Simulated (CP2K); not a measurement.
# GeSiH6 (Si(GeH3)H3) at MNDO

What is the vertical ionisation energy of GeSiH6 (Si(GeH3)H3) at MNDO? 

The calculation is run with CP2K 2026.2.

5 further runs of the same task are left out: 5 set aside as unsound or not needed.

## 1. Starting point

The species is GeSiH6 (8 atoms), meant as a singlet with charge 0. SMILES: `[H][Si]([H])([H])[GeH3]`. Geometry: a GFN2-xTB relaxation, a rough one for these elements and not checked as a minimum.

Bond lengths: Si1–Ge2 2.330 Å, Ge2–H3 1.501 Å, Ge2–H4 1.501 Å, Ge2–H5 1.501 Å, Si1–H6 1.463 Å, Si1–H7 1.463 Å, Si1–H8 1.463 Å. Some angles: Si1–Ge2–H3 115.6°, Si1–Ge2–H4 115.4°, Si1–Ge2–H5 115.6°, Ge2–Si1–H6 110.3°, Ge2–Si1–H7 110.4°, Ge2–Si1–H8 110.4°, H3–Ge2–H4 102.9°, H3–Ge2–H5 102.8°, H4–Ge2–H5 102.8°, H6–Si1–H7 108.5°.

## 2. The energy at MNDO

Input file mol.inp:

```
&GLOBAL
 PROJECT_NAME mol
 RUN_TYPE ENERGY
 PRINT_LEVEL MEDIUM
&END GLOBAL

&FORCE_EVAL
 METHOD QS
 &DFT
  ! Quickstep
  &QS
   METHOD MNDO
   EPS_DEFAULT 1.0E-10
   &SE
    &COULOMB
     CUTOFF [angstrom] 50
     RC_RANGE [angstrom] 0
    &END COULOMB
    &EXCHANGE
     CUTOFF [angstrom] 50
     RC_RANGE [angstrom] 0
    &END EXCHANGE
   &END SE
  &END QS
  &POISSON
   PERIODIC NONE
   POISSON_SOLVER ANALYTIC
  &END POISSON
  &SCF
   SCF_GUESS ATOMIC
   EPS_SCF 1.0E-07
   MAX_SCF 150
   ADDED_MOS 8
   &DIAGONALIZATION
    ALGORITHM STANDARD
   &END DIAGONALIZATION
   &MIXING
    METHOD DIRECT_P_MIXING
    ALPHA 0.4
   &END MIXING
  &END SCF
  ! extra output
  &PRINT
   &MOMENTS
    PERIODIC F
    REFERENCE COM
    MAX_MOMENT 1
   &END MOMENTS
   &MO ON
    ENERGIES T
    OCCUPATION_NUMBERS T
    NDIGITS 6
    &EACH
     QS_SCF 0
    &END EACH
    ADD_LAST NUMERIC
   &END MO
   &HIRSHFELD OFF
   &END HIRSHFELD
  &END PRINT
 &END DFT
 &SUBSYS
  ! vacuum box
  &CELL
   ABC 10.7 10.5 11.5
   PERIODIC NONE
  &END CELL
  &COORD
   Si    -0.003690     0.007840    -1.216370
   Ge     0.002810    -0.006310     1.113860
   H      0.789800     1.092840     1.766280
   H      0.567890    -1.243620     1.748270
   H     -1.343130     0.117350     1.766240
   H      1.366670    -0.010910    -1.729100
   H     -0.671400     1.209080    -1.717810
   H     -0.708940    -1.166280    -1.731380
  &END COORD
  &TOPOLOGY
   &CENTER_COORDINATES
   &END CENTER_COORDINATES
  &END TOPOLOGY
 &END SUBSYS
&END FORCE_EVAL
```

Run with:

```console
$ OMP_NUM_THREADS=1 cp2k.psmp -i mol.inp -o mol.out
```

Output:

```text
CP2K| version string:                                       CP2K version 2026.2
[...]
 GLOBAL| Method name                                                        CP2K
[...]
 GLOBAL| Run type                                                         ENERGY
[...]
 *** WARNING in qs_environment.F:2210 :: More added MOs requested than     ***
 *** available. The full set of unoccupied MOs will be used. Use           ***
 *** 'ADDED_MOS -1' to always use all available MOs and to get rid of this ***
[...]
                             - Atoms:                                          8
[...]
                             - Spherical basis functions:                     14
[...]
 Number of electrons:                                                         14
[...]
     1 P_Mix/Diag. 0.40E+00    0.0     0.74214706        -6.4464924887 -6.45E+00
[...]
    21 DIIS/Diag.  0.35E-07    0.0     0.00000008        -9.2203939661  3.55E-15
  *** SCF run converged in    21 steps ***
  Core-core repulsion energy [eV]:                            437.43744923768185
  Core Hamiltonian energy [eV]:                              -315.18205218185824
  Two-electron integral energy [eV]:                         -746.31015314986439
  Electronic energy [eV]:                                    -688.33712875679043
  Total energy [eV]:                                         -250.89967951910853
  Atomic reference energy [eV]:                               252.66348218847210
  Heat of formation [kcal/mol]:                                40.67425904550385
[...]
 SE_DIPOLE| Moment [Debye]          0.00500000      -0.00933915       0.68469406
 SE_DIPOLE| Derivative [a.u.]       0.00000000       0.00000000       0.00000000
 ENERGY| Total FORCE_EVAL ( QS ) energy [hartree]             -9.220393966059058
[...]
```

It took 0.45 s on 1 thread of Arm Neoverse N1, shared host; peak memory 0.13 GiB.

## 3. The doublet cation at the same level

Input file gas.inp:

```
&GLOBAL
  PROJECT_NAME gas
  RUN_TYPE ENERGY
  PRINT_LEVEL MEDIUM
&END GLOBAL
&FORCE_EVAL
  METHOD QUICKSTEP
  &DFT
    CHARGE 1
    MULTIPLICITY 2
    UKS T
    &QS
      METHOD MNDO
      EPS_DEFAULT 1.0E-10
      &SE
        &COULOMB
          CUTOFF [angstrom] 50
          RC_RANGE [angstrom] 0
        &END COULOMB
        &EXCHANGE
          CUTOFF [angstrom] 50
          RC_RANGE [angstrom] 0
        &END EXCHANGE
      &END SE
    &END QS
    # no periodic images
    &POISSON
      PERIODIC NONE
      POISSON_SOLVER ANALYTIC
    &END POISSON
    &SCF
      SCF_GUESS ATOMIC
      EPS_SCF 1.0E-07
      MAX_SCF 80
      ADDED_MOS 8
      &DIAGONALIZATION
        ALGORITHM STANDARD
      &END DIAGONALIZATION
      &MIXING
        METHOD DIRECT_P_MIXING
        ALPHA 0.4
      &END MIXING
    &END SCF
    &PRINT
      &MOMENTS
        PERIODIC F
        REFERENCE COM
        MAX_MOMENT 1
      &END MOMENTS
      &MO ON
        ENERGIES T
        OCCUPATION_NUMBERS T
        NDIGITS 6
        &EACH
          QS_SCF 0
        &END EACH
        ADD_LAST NUMERIC
      &END MO
      &HIRSHFELD OFF
      &END HIRSHFELD
    &END PRINT
  &END DFT
  # atoms, cell and kinds
  &SUBSYS
    &CELL
      ABC 10.7 10.5 11.5
      PERIODIC NONE
    &END CELL
    &COORD
      Si    -0.003690     0.007840    -1.216370
      Ge     0.002810    -0.006310     1.113860
      H      0.789800     1.092840     1.766280
      H      0.567890    -1.243620     1.748270
      H     -1.343130     0.117350     1.766240
      H      1.366670    -0.010910    -1.729100
      H     -0.671400     1.209080    -1.717810
      H     -0.708940    -1.166280    -1.731380
    &END COORD
    &TOPOLOGY
      &CENTER_COORDINATES
      &END CENTER_COORDINATES
    &END TOPOLOGY
  &END SUBSYS
&END FORCE_EVAL
```

Run with:

```console
$ OMP_NUM_THREADS=1 cp2k.psmp -i gas.inp -o gas.out
```

Output:

```text
CP2K| version string:                                       CP2K version 2026.2
[...]
 GLOBAL| Method name                                                        CP2K
[...]
 GLOBAL| Run type                                                         ENERGY
[...]
 *** WARNING in qs_environment.F:2210 :: More added MOs requested than     ***
 *** available. The full set of unoccupied MOs will be used. Use           ***
 *** 'ADDED_MOS -1' to always use all available MOs and to get rid of this ***
[...]
                             - Atoms:                                          8
[...]
                             - Spherical basis functions:                     14
[...]
 Number of electrons:                                                          7
[...]
     1 P_Mix/Diag. 0.40E+00    0.0     0.44946359        -6.1489637620 -6.15E+00
[...]
    22 DIIS/Diag.  0.65E-07    0.0     0.00000007        -8.8670607958 -1.35E-13
  *** SCF run converged in    22 steps ***
  Core-core repulsion energy [eV]:                            437.43744923768185
  Core Hamiltonian energy [eV]:                              -297.24940523751928
  Two-electron integral energy [eV]:                         -762.94607798846494
  Electronic energy [eV]:                                    -678.72244423175175
  Total energy [eV]:                                         -241.28499499406982
  Atomic reference energy [eV]:                               252.66348218847210
  Heat of formation [kcal/mol]:                               262.39416899060518
[...]
 SE_DIPOLE| Moment [Debye]          0.01267601      -0.02731250       3.74904579
 SE_DIPOLE| Derivative [a.u.]       0.00000000       0.00000000       0.00000000
 ENERGY| Total FORCE_EVAL ( QS ) energy [hartree]             -8.867060795804942
[...]
```

Wall time 0.49 s (1 thread of Arm Neoverse N1, shared host); peak memory 0.13 GiB.

## 4. Results

At MNDO:

| quantity | value |
| --- | --- |
| singlet GeSiH6: total energy | -9.22039 Eh |
| singlet GeSiH6: dipole moment | 0.68 D |
| singlet GeSiH6: HOMO energy | -9.79 eV |
| singlet GeSiH6: LUMO energy | 0.03 eV |
| singlet GeSiH6: HOMO–LUMO gap | 9.82 eV |
| singlet GeSiH6: heat of formation | 40.7 kcal/mol |
| doublet cation: total energy | -8.86706 Eh |
| doublet cation: HOMO energy (highest over α and β) | -16.20 eV |
| doublet cation: LUMO energy (lowest over α and β) | -9.42 eV |
| doublet cation: heat of formation | 262.4 kcal/mol |
| vertical ionisation energy (to the doublet cation) | 9.615 eV |

The vertical ionisation energy comes to 9.61 eV (222 kcal/mol).
